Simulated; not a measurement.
# InAs (wurtzite): the structure under pressure, part 3 of 4

The task, for InAs (wurtzite): follow the structure under pressure; the runs are relaxing cell and atoms and phonons.

DFT PBEsol, scalar-relativistic, plane waves, PAW.

## 4. Cell and atoms relaxed at 8 GPa

It takes the final geometry of step 3.

File input.yaml:

```yaml
crystal:
  lattice:
    - [4.2043896532, 0.0, 0.0]
    - [-2.1021948266, 3.6411082471, 0.0]
    - [0.0, 0.0, 6.9182725864]
  atoms:
    - { symbol: In, position: [0.3333333333, 0.6666666667, 0.0005557495] }
    - { symbol: In, position: [0.6666666667, 0.3333333333, 0.5005557495] }
    - { symbol: As, position: [0.3333333333, 0.6666666667, 0.3744442505] }
    - { symbol: As, position: [0.6666666667, 0.3333333333, 0.8744442505] }
scf:
  occupations: { method: gaussian, width: 0.02 }
output:
  forces: true
  stress: true
  eigenvalues: true
hamiltonian:
  xc: pbesol
basis:
  ecutwfc: 500
kpoints:
  mp_grid: { grid: [12, 12, 8] }
relax:
  f_tol: 0.001
  max_steps: 60
  cell: { stress_tol: 0.01, p_target: 8 }
```

Launch:

```bash
dft run input.yaml --threads 2 --pin off --max-ram 6144MiB --backend cpu --events-out ev --progress --plain --runs-dir out
```

Log:

```text
Warning: RAYON_NUM_THREADS=2 ignored (pool sized by the plan → 2); use --threads N
Engine: dft, aarch64-unknown-linux-gnu
Pseudopotentials: kind: paw
Pseudopotential: In, paw, valence charge 13, recommended cutoff 420 eV (normal), In.paw
Pseudopotential: As, paw, valence charge 15, recommended cutoff 420 eV (normal), As.paw
Functional definition: PBEsol
  exchange = pbesol_x
  correlation = pbesol_c
Crystal: 4 atoms, lattice volume = 105.909 Å³
Basis set: ecut = 500 eV, 2719 PW (Γ), exchange–correlation on 64×64×108 points (8 copies of the dense FFT grid, shifted against one another)
Bands: 34, of which v1, the nominal top of the filled ones, is band 28 counted from 1 (27 counted from 0)
Symmetry: 12 space group operations
Space group: P63mc (ITA 186), of the structure as read, at distance tolerance 4.7e-5 Å
k-points: 95 of 1152 (time reversal used)
Non-local potential: In, projectors of the file, l = 0: 2, l = 1: 2, l = 2: 2, l = 3: 2
Non-local potential: As, projectors of the file, l = 0: 2, l = 1: 2, l = 2: 3, l = 3: 1
PAW form: soft (Blöchl's): semilocal exchange-correlation on the pseudo side does not see the compensation charge
PAW frozen core: In, regenerated for the run's functional, and the local potential with it (the file was generated under x = pbe(κ = 0.804, μ = 0.2195149727645171), c = pbe(β = 0.06672455060314922))
PAW frozen core: As, regenerated for the run's functional, and the local potential with it (the file was generated under x = pbe(κ = 0.804, μ = 0.2195149727645171), c = pbe(β = 0.06672455060314922))
PAW one-centre angular grid: In, 590 points (default); XC on 64 Gauss nodes
PAW one-centre angular grid: As, 590 points (default); XC on 64 Gauss nodes
Initial density: superposition of atomic densities (neutral atoms: chi_scale 0, normalization atom), corrected by the library's trained network
Initial wavefunctions: pseudopotential atomic-orbital guess
Functional: x = pbesol(κ = 0.804, μ = 0.12345679012345678), c = pbesol(β = 0.046)
SCF iter   1: F=—  HF=-20677.560393 eV  |F-HF|=—  |Δ(HF+E_count)|=         —  Δρ=4.47e-3  dr2=2.98e-2  ethr=1.77e-3  ⟨swp⟩=7.0  Hψ=14498  notcnv=0
preconditioner: auto → Resta (q_TF=auto, 2.453 Å⁻¹)  ε∞=3.4  [insulator: Δε(μ)=0.685 eV  Ē_g=14.064 eV  σ=0.020 eV  W_gap=0.50  n_scr=22 (ndim 8)  ℏωp=21.6 eV  f_vac=0.084  D(μ)=0.10/eV (n_scr^D=0)  ε∞_Penn≈3.4]
SCF iter   2: F=—  HF=-20677.550432 eV  |F-HF|=—  |Δ(HF+E_count)|=   9.96e-3  Δρ=1.81e-3  dr2=5.47e-3  ethr=5.31e-5  ⟨swp⟩=3.2  Hψ=7120  notcnv=0  defer=139
SCF iter   3: F=—  HF=-20677.549105 eV  |F-HF|=—  |Δ(HF+E_count)|=   1.33e-3  Δρ=4.94e-4  dr2=4.64e-4  ethr=9.76e-6  ⟨swp⟩=2.8  Hψ=5013  notcnv=0  defer=139
SCF iter   4: F=—  HF=-20677.549141 eV  |F-HF|=—  |Δ(HF+E_count)|=   3.60e-5  Δρ=2.06e-4  dr2=6.60e-5  ethr=8.28e-7  ⟨swp⟩=2.0  Hψ=3861  notcnv=0  defer=139
SCF iter   5: F=—  HF=-20677.549188 eV  |F-HF|=—  |Δ(HF+E_count)|=   4.68e-5  Δρ=5.02e-5  dr2=3.41e-6  ethr=1.18e-7  ⟨swp⟩=2.0  Hψ=5747  notcnv=0  defer=139
SCF iter   6: F=—  HF=-20677.549191 eV  |F-HF|=—  |Δ(HF+E_count)|=   3.11e-6  Δρ=1.51e-5  dr2=2.54e-7  ethr=6.08e-9  ⟨swp⟩=2.0  Hψ=5752  notcnv=0  defer=139
SCF iter   7: F=-20677.549192 eV  HF=-20677.549192 eV  |F-HF|=1.49e-8  |Δ(HF+E_count)|=   5.02e-7  Δρ=2.94e-6  dr2=1.33e-8  ethr=1.79e-10  ⟨swp⟩=9.5  Hψ=13848  notcnv=0
SCF 1 converged in 7 iterations: F = -20677.549192 eV  dr2 = 1.33e-8
relax step   1: F+E_penalty+E_count = -20677.54919178 eV  Δ(F+E_penalty+E_count) = +0.000e0 eV  max|allowed force component| = 3.553e-4 eV/Å  Δτ_max = 0.0000 Å  P = +3.997 GPa  Ω = 105.909 Å³  (7 SCF iters, dr2 threshold 1.00e-7 eV, accepted)
Crystal: 4 atoms, lattice volume = 97.186 Å³
Basis set: ecut = 500 eV, 2539 PW (Γ), exchange–correlation on 64×64×108 points (8 copies of the dense FFT grid, shifted against one another)
Initial density: handed on by an earlier stage of this run
Initial wavefunctions: those handed on with the density
iter 1 solved again at ethr=2.38e-5 eV; its pass at ethr=3.10e-3 eV (dr2=1.33e-2 eV) is discarded
SCF iter   1: F=—  HF=-20677.142050 eV  |F-HF|=—  |Δ(HF+E_count)|=         —  Δρ=3.12e-3  dr2=1.32e-2  ethr=2.38e-5  ⟨swp⟩=2.2  Hψ=17331  notcnv=0
preconditioner: auto → Resta (q_TF=auto, 2.489 Å⁻¹)  ε∞=3.4  [insulator: Δε(μ)=0.424 eV  Ē_g=14.464 eV  σ=0.020 eV  W_gap=1.00  n_scr=22 (ndim 8)  ℏωp=22.6 eV  f_vac=0.046  D(μ)=0.00/eV (n_scr^D=0)  ε∞_Penn≈3.4]
SCF iter   2: F=—  HF=-20677.139818 eV  |F-HF|=—  |Δ(HF+E_count)|=   2.23e-3  Δρ=1.75e-3  dr2=3.81e-3  ethr=2.35e-5  ⟨swp⟩=2.5  Hψ=4316  notcnv=0
SCF iter   3: F=—  HF=-20677.139656 eV  |F-HF|=—  |Δ(HF+E_count)|=   1.63e-4  Δρ=4.03e-4  dr2=2.81e-4  ethr=6.80e-6  ⟨swp⟩=3.0  Hψ=6439  notcnv=0
SCF iter   4: F=—  HF=-20677.139620 eV  |F-HF|=—  |Δ(HF+E_count)|=   3.57e-5  Δρ=1.89e-4  dr2=5.16e-5  ethr=5.02e-7  ⟨swp⟩=2.0  Hψ=5890  notcnv=0
SCF iter   5: F=—  HF=-20677.139661 eV  |F-HF|=—  |Δ(HF+E_count)|=   4.04e-5  Δρ=3.85e-5  dr2=1.83e-6  ethr=9.21e-8  ⟨swp⟩=2.0  Hψ=3960  notcnv=0
SCF iter   6: F=-20677.139663 eV  HF=-20677.139663 eV  |F-HF|=7.67e-8  |Δ(HF+E_count)|=   2.76e-6  Δρ=1.33e-5  dr2=1.49e-7  ethr=7.14e-10  ⟨swp⟩=7.0  Hψ=13853  notcnv=0
SCF 2 converged in 6 iterations: F = -20677.139663 eV  dr2 = 1.49e-7
relax step   2: F+E_penalty+E_count = -20677.13966341 eV  Δ(F+E_penalty+E_count) = +4.095e-1 eV  max|allowed force component| = 8.794e-3 eV/Å  Δτ_max = 0.0016 Å  P = +11.643 GPa  Ω = 97.186 Å³  energy of the carried Pulay correction = +5.095e-4 eV  (6 SCF iters, dr2 threshold 4.00e-7 eV, accepted)
Crystal: 4 atoms, lattice volume = 101.152 Å³
Basis set: ecut = 500 eV, 2563 PW (Γ), exchange–correlation on 64×64×108 points (8 copies of the dense FFT grid, shifted against one another)
iter 1 solved again at ethr=5.75e-6 eV; its pass at ethr=3.10e-3 eV (dr2=3.22e-3 eV) is discarded
SCF iter   1: F=—  HF=-20677.378098 eV  |F-HF|=—  |Δ(HF+E_count)|=         —  Δρ=1.48e-3  dr2=3.18e-3  ethr=5.75e-6  ⟨swp⟩=2.1  Hψ=17418  notcnv=0
preconditioner: auto → Resta (q_TF=auto, 2.472 Å⁻¹)  ε∞=3.4  [insulator: Δε(μ)=0.197 eV  Ē_g=14.296 eV  σ=0.020 eV  W_gap=1.00  n_scr=22 (ndim 8)  ℏωp=22.2 eV  f_vac=0.071  D(μ)=0.00/eV (n_scr^D=0)  ε∞_Penn≈3.4]
SCF iter   2: F=—  HF=-20677.377614 eV  |F-HF|=—  |Δ(HF+E_count)|=   4.84e-4  Δρ=8.32e-4  dr2=9.17e-4  ethr=5.68e-6  ⟨swp⟩=2.0  Hψ=3640  notcnv=0
SCF iter   3: F=—  HF=-20677.377629 eV  |F-HF|=—  |Δ(HF+E_count)|=   1.54e-5  Δρ=1.99e-4  dr2=7.28e-5  ethr=1.64e-6  ⟨swp⟩=2.9  Hψ=6003  notcnv=0
SCF iter   4: F=—  HF=-20677.377629 eV  |F-HF|=—  |Δ(HF+E_count)|=   2.76e-7  Δρ=9.33e-5  dr2=1.38e-5  ethr=1.30e-7  ⟨swp⟩=2.0  Hψ=5890  notcnv=0
SCF iter   5: F=—  HF=-20677.377642 eV  |F-HF|=—  |Δ(HF+E_count)|=   1.24e-5  Δρ=1.97e-5  dr2=5.33e-7  ethr=2.46e-8  ⟨swp⟩=2.0  Hψ=3970  notcnv=0
SCF iter   6: F=-20677.377643 eV  HF=-20677.377643 eV  |F-HF|=2.54e-8  |Δ(HF+E_count)|=   8.69e-7  Δρ=6.80e-6  dr2=4.05e-8  ethr=7.14e-10  ⟨swp⟩=5.8  Hψ=12252  notcnv=0
SCF 3 converged in 6 iterations: F = -20677.377643 eV  dr2 = 4.05e-8
relax step   3: F+E_penalty+E_count = -20677.37764281 eV  Δ(F+E_penalty+E_count) = -2.380e-1 eV  max|allowed force component| = 2.627e-4 eV/Å  Δτ_max = 0.0004 Å  P = +7.733 GPa  Ω = 101.152 Å³  energy of the carried Pulay correction = +2.726e-4 eV  (6 SCF iters, dr2 threshold 4.00e-7 eV, accepted)
Crystal: 4 atoms, lattice volume = 100.864 Å³
Basis set: ecut = 500 eV, 2551 PW (Γ), exchange–correlation on 64×64×108 points (8 copies of the dense FFT grid, shifted against one another)
iter 1 solved again at ethr=4.09e-8 eV; its pass at ethr=3.10e-3 eV (dr2=2.29e-5 eV) is discarded
SCF iter   1: F=—  HF=-20677.363529 eV  |F-HF|=—  |Δ(HF+E_count)|=         —  Δρ=1.06e-4  dr2=1.56e-5  ethr=4.09e-8  ⟨swp⟩=3.0  Hψ=16894  notcnv=0
preconditioner: auto → Resta (q_TF=auto, 2.473 Å⁻¹)  ε∞=3.4  [insulator: Δε(μ)=0.218 eV  Ē_g=14.302 eV  σ=0.020 eV  W_gap=1.00  n_scr=22 (ndim 8)  ℏωp=22.2 eV  f_vac=0.063  D(μ)=0.00/eV (n_scr^D=0)  ε∞_Penn≈3.4]
SCF iter   2: F=—  HF=-20677.363527 eV  |F-HF|=—  |Δ(HF+E_count)|=   2.16e-6  Δρ=5.93e-5  dr2=4.45e-6  ethr=2.79e-8  ⟨swp⟩=2.2  Hψ=3620  notcnv=0
SCF iter   3: F=—  HF=-20677.363526 eV  |F-HF|=—  |Δ(HF+E_count)|=   1.34e-7  Δρ=1.44e-5  dr2=3.71e-7  ethr=7.95e-9  ⟨swp⟩=2.0  Hψ=5455  notcnv=0
SCF iter   4: F=-20677.363526 eV  HF=-20677.363526 eV  |F-HF|=4.45e-8  |Δ(HF+E_count)|=   8.04e-8  Δρ=6.77e-6  dr2=6.60e-8  ethr=3.65e-10  ⟨swp⟩=5.7  Hψ=11177  notcnv=0
SCF 4 converged in 4 iterations: F = -20677.363526 eV  dr2 = 6.60e-8
relax step   4: F+E_penalty+E_count = -20677.36352635 eV  Δ(F+E_penalty+E_count) = +1.412e-2 eV  max|allowed force component| = 8.566e-5 eV/Å  Δτ_max = 0.0001 Å  P = +7.991 GPa  Ω = 100.864 Å³  energy of the carried Pulay correction = +2.894e-4 eV  (4 SCF iters, dr2 threshold 2.05e-7 eV, accepted)
Basis set: ecut = 500 eV, 2551 PW (Γ), exchange–correlation on 64×64×100 points (8 copies of the dense FFT grid, shifted against one another)
Initial wavefunctions: pseudopotential atomic-orbital guess (no wavefunctions were taken with the density)
iter 1 solved again at ethr=4.67e-8 eV; its pass at ethr=3.10e-3 eV (dr2=2.62e-5 eV) is discarded
SCF iter   1: F=—  HF=-20677.363272 eV  |F-HF|=—  |Δ(HF+E_count)|=         —  Δρ=2.08e-5  dr2=1.03e-7  ethr=4.67e-8  ⟨swp⟩=3.5  Hψ=21930  notcnv=0
preconditioner: auto → Resta (q_TF=auto, 2.473 Å⁻¹)  ε∞=3.4  [insulator: Δε(μ)=0.218 eV  Ē_g=14.303 eV  σ=0.020 eV  W_gap=1.00  n_scr=22 (ndim 8)  ℏωp=22.2 eV  f_vac=0.063  D(μ)=0.00/eV (n_scr^D=0)  ε∞_Penn≈3.4]
SCF iter   2: F=—  HF=-20677.363272 eV  |F-HF|=—  |Δ(HF+E_count)|=   4.83e-7  Δρ=1.12e-5  dr2=4.07e-8  ethr=1.84e-10  ⟨swp⟩=2.1  Hψ=5781  notcnv=0
SCF iter   3: F=—  HF=-20677.363272 eV  |F-HF|=—  |Δ(HF+E_count)|=   8.51e-8  Δρ=1.26e-6  dr2=3.48e-9  ethr=7.27e-11  ⟨swp⟩=2.0  Hψ=3990  notcnv=0
SCF iter   4: F=—  HF=-20677.363272 eV  |F-HF|=—  |Δ(HF+E_count)|=   2.98e-9  Δρ=6.09e-7  dr2=2.89e-10  ethr=6.22e-12  ⟨swp⟩=2.0  Hψ=5890  notcnv=0
SCF iter   5: F=—  HF=-20677.363272 eV  |F-HF|=—  |Δ(HF+E_count)|=  4.00e-10  Δρ=1.48e-7  dr2=1.97e-11  ethr=1.00e-12  ⟨swp⟩=2.0  Hψ=5890  notcnv=0
SCF iter   6: F=—  HF=-20677.363272 eV  |F-HF|=—  |Δ(HF+E_count)|=  7.28e-12  Δρ=5.31e-8  dr2=2.62e-12  ethr=1.00e-12  ⟨swp⟩=1.0  Hψ=3230  notcnv=0
SCF iter   7: F=-20677.363272 eV  HF=-20677.363272 eV  |F-HF|=0.00e0  |Δ(HF+E_count)|=    0.00e0  Δρ=1.65e-8  dr2=3.87e-13  ethr=1.00e-12  ⟨swp⟩=5.0  Hψ=11293  notcnv=0
SCF 5 converged in 7 iterations: F = -20677.363272 eV  dr2 = 3.87e-13
relax step   5: F+E_penalty+E_count = -20677.36327216 eV  Δ(F+E_penalty+E_count) = +2.542e-4 eV  max|allowed force component| = 8.661e-5 eV/Å  Δτ_max = 0.0000 Å  P = +7.989 GPa  Ω = 100.864 Å³  stress off target by 1.16e-2 GPa  SCF on the basis re-selected at this cell (its energy is not comparable with the rows above)  (7 SCF iters)
basis re-selected at this cell: Δ(F+E_penalty+E_count) = +2.542e-4 eV, ΔP = -0.002 GPa vs the last step (what re-selecting the basis moved, of the pressure what is left beyond the Pulay correction that the steps carried, after the strain that the cell walked since its last selection, with what the two solves' SCF thresholds leave and, on support functions, any second-order correction that the steps lacked; it is no measure of the basis error at this ecutwfc). The dense FFT grid was sized anew with the basis: this SCF ran on 32×32×50 points, the steps before it on 32×32×54, so part of this shift can come from that change (see relax.cell in the input reference). This SCF's stress stands 1.16e-2 GPa from its target on what of the cell is left free (relax.cell.stress_tol is 1.00e-2 GPa) and its largest allowed force component is 8.66e-5 eV/Å (relax.f_tol is 1.00e-3 eV/Å): not within both, so this SCF does not close the relaxation
Crystal: 4 atoms, lattice volume = 100.852 Å³
iter 1 solved again at ethr=6.84e-11 eV; its pass at ethr=3.10e-3 eV (dr2=3.83e-8 eV) is discarded
SCF iter   1: F=—  HF=-20677.362677 eV  |F-HF|=—  |Δ(HF+E_count)|=         —  Δρ=4.41e-6  dr2=2.72e-8  ethr=6.84e-11  ⟨swp⟩=3.0  Hψ=15946  notcnv=0
SCF iter   2: F=—  HF=-20677.362678 eV  |F-HF|=—  |Δ(HF+E_count)|=   9.03e-7  Δρ=2.48e-6  dr2=7.81e-9  ethr=4.86e-11  ⟨swp⟩=2.3  Hψ=3701  notcnv=0
SCF iter   3: F=—  HF=-20677.362678 eV  |F-HF|=—  |Δ(HF+E_count)|=  8.37e-11  Δρ=6.07e-7  dr2=6.59e-10  ethr=1.40e-11  ⟨swp⟩=2.0  Hψ=5796  notcnv=0
SCF iter   4: F=-20677.362678 eV  HF=-20677.362678 eV  |F-HF|=8.73e-11  |Δ(HF+E_count)|=  1.02e-10  Δρ=2.85e-7  dr2=1.18e-10  ethr=1.00e-12  ⟨swp⟩=4.6  Hψ=9792  notcnv=0
SCF 6 converged in 4 iterations: F = -20677.362678 eV  dr2 = 1.18e-10
relax step   6: F+E_penalty+E_count = -20677.36267828 eV  Δ(F+E_penalty+E_count) = +5.939e-4 eV  max|allowed force component| = 4.324e-6 eV/Å  Δτ_max = 0.0000 Å  P = +8.000 GPa  Ω = 100.852 Å³  energy of the carried Pulay correction = +7.056e-7 eV  (4 SCF iters, dr2 threshold 3.37e-10 eV, accepted)
iter 1 solved again at ethr=4.53e-8 eV; its pass at ethr=3.10e-3 eV (dr2=2.54e-5 eV) is discarded
SCF iter   1: F=—  HF=-20677.362675 eV  |F-HF|=—  |Δ(HF+E_count)|=         —  Δρ=4.48e-7  dr2=3.34e-10  ethr=4.53e-8  ⟨swp⟩=3.5  Hψ=21937  notcnv=0
eigensolver tolerance schedule: the retry pair's looser diagonalisation over-reported the residual by 75853.94 of it (diagonalisation noise at an unbounded share of the residual, at the tolerance the schedule requests for it); recorded, not acted on — ethr = c·dr2/N_el stays at c = 1.0e-1
SCF iter   2: F=—  HF=-20677.362677 eV  |F-HF|=—  |Δ(HF+E_count)|=   2.74e-6  Δρ=2.49e-7  dr2=7.57e-11  ethr=1.00e-12  ⟨swp⟩=3.6  Hψ=8697  notcnv=0
SCF iter   3: F=—  HF=-20677.362677 eV  |F-HF|=—  |Δ(HF+E_count)|=    0.00e0  Δρ=1.64e-7  dr2=3.27e-11  ethr=1.00e-12  ⟨swp⟩=1.0  Hψ=3230  notcnv=0
SCF iter   4: F=—  HF=-20677.362677 eV  |F-HF|=—  |Δ(HF+E_count)|=  4.37e-11  Δρ=5.68e-8  dr2=6.43e-12  ethr=1.00e-12  ⟨swp⟩=1.0  Hψ=3230  notcnv=0
SCF iter   5: F=—  HF=-20677.362677 eV  |F-HF|=—  |Δ(HF+E_count)|=    0.00e0  Δρ=4.22e-8  dr2=2.01e-12  ethr=1.00e-12  ⟨swp⟩=1.0  Hψ=3230  notcnv=0
SCF iter   6: F=-20677.362677 eV  HF=-20677.362677 eV  |F-HF|=7.28e-12  |Δ(HF+E_count)|=  3.64e-12  Δρ=2.64e-8  dr2=8.08e-13  ethr=1.00e-12  ⟨swp⟩=4.8  Hψ=10687  notcnv=0
SCF 7 converged in 6 iterations: F = -20677.362677 eV  dr2 = 8.08e-13
relax step   7: F+E_penalty+E_count = -20677.36267748 eV  Δ(F+E_penalty+E_count) = +7.982e-7 eV  max|allowed force component| = 4.448e-6 eV/Å  Δτ_max = 0.0000 Å  P = +8.000 GPa  Ω = 100.852 Å³  stress off target by 2.33e-4 GPa  SCF on the basis re-selected at this cell (its energy is not comparable with the rows above)  (6 SCF iters)
basis re-selected at this cell: Δ(F+E_penalty+E_count) = +7.982e-7 eV, ΔP = -0.000 GPa vs the last step (what re-selecting the basis moved, of the pressure what is left beyond the Pulay correction that the steps carried, after the strain that the cell walked since its last selection, with what the two solves' SCF thresholds leave and, on support functions, any second-order correction that the steps lacked; it is no measure of the basis error at this ecutwfc). This SCF's stress stands 2.33e-4 GPa from its target on what of the cell is left free (relax.cell.stress_tol is 1.00e-2 GPa) and its largest allowed force component is 4.45e-6 eV/Å (relax.f_tol is 1.00e-3 eV/Å): within both
SCF converged after 6 iterations
Free energy (F): -20677.362677 eV
Harris-Foulkes:  -20677.362677 eV  (|F-HF|=7.28e-12)
Internal energy: -20677.362677 eV  (E = F + TS)
E sigma→0 (E₀):  -20677.362677 eV
Fermi energy:    9.182174 eV
--- Per-component energies (eV) ---
  E_band       = -570.554730
  E_kinetic    = 700.698812
  E_local      = -6320.025283  (includes V_loc(G=0)·N_el)
  E_nonlocal   = -599.225992
  E_hartree    = 3078.085758
  E_xc         = -587.015948
  E_vxc        = -361.926664  (∫ρ·V_xc dr)
  E_paw        = -11755.821373  (= ΣΔE_a)
  E_vpaw       = -146.247121  (= ΣTr[D̂ρ^β])
  E_aug_tail   = 0.000004  (compensation charges beyond the density's cutoff)
  E_ewald      = -5196.463318
  E_core_change = 2.404662  (= ΣΔE_core)
  E_smearing   = -0.000000  (= −TS)
  E_closure    = 0.000000  (closes the sum)
  Σ components = -20677.362677   (vs F -20677.362677, Δ=0.00e0)
--- Forces (eV/Å), atoms counted from 1 ---
  atom   1  In    -0.00000000    -0.00000000     0.00000446
  atom   2  In    -0.00000000     0.00000000     0.00000446
  atom   3  As     0.00000000    -0.00000000    -0.00000444
  atom   4  As     0.00000000     0.00000000    -0.00000444
  max |Σ_I F_I| component: 4.47e-8 eV/Å
--- Stress (GPa, compression-positive) ---
        7.999767       0.000000      -0.000000
       -0.000000       7.999767       0.000000
       -0.000000       0.000000       8.000072
  P = ⅓ Tr σ = 7.9999 GPa (79.999 kbar)
--- Band table (eV; the first three rows and the last of 95) ---
  k-point 0: bands = ["-26.1403", "-26.1401", "-26.1367", "-26.1367", "-26.1366", "-26.1366", "-26.1262", "-26.1262", "-26.1256", "-26.1256", "-5.7474", "-5.5640", "-5.5553", "-5.5553", "-5.5268", "-5.5268", "-5.4068", "-5.4068", "-5.3754", "-5.3754", "-3.5373", "-1.7486", "2.6642", "7.8612", "7.8612", "8.8947", "9.0724", "9.0724", "9.2907", "9.9085", "12.7957", "12.7957", "13.1002", "14.5081"]
  k-point 1: bands = ["-26.1403", "-26.1401", "-26.1367", "-26.1367", "-26.1366", "-26.1366", "-26.1262", "-26.1262", "-26.1257", "-26.1257", "-5.7413", "-5.5721", "-5.5545", "-5.5545", "-5.5282", "-5.5282", "-5.4053", "-5.4053", "-5.3763", "-5.3763", "-3.4891", "-1.8583", "2.8574", "7.8984", "7.8984", "8.0703", "9.0131", "9.0131", "9.9502", "10.0072", "12.8446", "12.8446", "13.0170", "14.4029"]
  k-point 2: bands = ["-26.1402", "-26.1401", "-26.1367", "-26.1367", "-26.1366", "-26.1366", "-26.1261", "-26.1261", "-26.1257", "-26.1257", "-5.7235", "-5.5947", "-5.5520", "-5.5520", "-5.5319", "-5.5319", "-5.4013", "-5.4013", "-5.3792", "-5.3792", "-3.3472", "-2.1346", "3.3823", "7.0437", "8.0071", "8.0071", "8.8525", "8.8525", "10.0739", "10.6002", "12.9855", "12.9855", "13.0215", "14.1397"]
  k-point 94: bands = ["-26.1398", "-26.1398", "-26.1367", "-26.1367", "-26.1367", "-26.1367", "-26.1257", "-26.1257", "-26.1256", "-26.1256", "-5.7791", "-5.7791", "-5.4923", "-5.4923", "-5.4883", "-5.4883", "-5.3985", "-5.3985", "-5.3956", "-5.3956", "-1.2051", "-1.2051", "2.8078", "2.8078", "5.3221", "5.3221", "7.3263", "7.3263", "11.2439", "11.2439", "13.4935", "13.4935", "14.8936", "14.8936"]
--- Relaxed structure (5 steps of the walk, 5 accepted, 2 SCFs on fresh bases) ---
  F+E_penalty+E_count = -20677.36267748 eV   max|allowed force component| = 4.448e-6 eV/Å   (the final SCF, on the basis selected at the relaxed cell)
  cell:  # Å, volume = 100.8520 Å³
    - [4.134189541066554, -8.913825803015821e-37, -1.9719683738728026e-17]
    - [-2.067094770533277, 3.5803131666235655, 9.859841869364013e-18]
    - [-3.2448502321354394e-17, 1.5004947747574967e-33, 6.813546745349635]
  atoms:
    - { symbol: In, position: [0.33333333333333337, 0.6666666666666667, 0.0008310103789904085] }
    - { symbol: In, position: [0.6666666666666667, 0.33333333333333337, 0.5008310103789905] }
    - { symbol: As, position: [0.33333333333333337, 0.6666666666666667, 0.37416898962100964] }
    - { symbol: As, position: [0.6666666666666667, 0.33333333333333337, 0.8741689896210096] }
```

Run time: 2.6 min. Hardware: 2 threads of Arm Neoverse V2, shared host; peak memory 0.68 GiB.

Relaxation path:

```csv
step,E - E(step 1) (eV/cell),largest force component (eV/Å),pressure (GPa),volume (Å³)
1,0.0000,0.0004,4.00,105.91
2,0.4095,0.0088,11.64,97.19
3,0.1715,0.0003,7.73,101.15
4,0.1857,0.0001,7.99,100.86
5,0.1859,0.0001,7.99,100.86
6,0.1865,0.0000,8.00,100.85
7,0.1865,0.0000,8.00,100.85
```

Step 1 is the start. Steps 5, 7 each repeat the geometry before them on a plane-wave basis chosen anew, so the energy can jump there without any move.

«Before» is this run's own start.

|  | before | after | change |
| --- | --- | --- | --- |
| a (Å) | 4.204 | 4.134 | -1.7 % |
| b (Å) | 4.204 | 4.134 | -1.7 % |
| c (Å) | 6.918 | 6.814 | -1.5 % |
| volume (Å³/atom) | 26.48 | 25.21 | -4.8 % |
| shortest distance (Å) | 2.579 | 2.538 | -1.6 % |
| space group (0.01 Å) | P6_3mc | P6_3mc | same |

Forces and stress were held to the start's 12 operations: a distortion of lower symmetry was not tested.

[end of part 3 of 4]
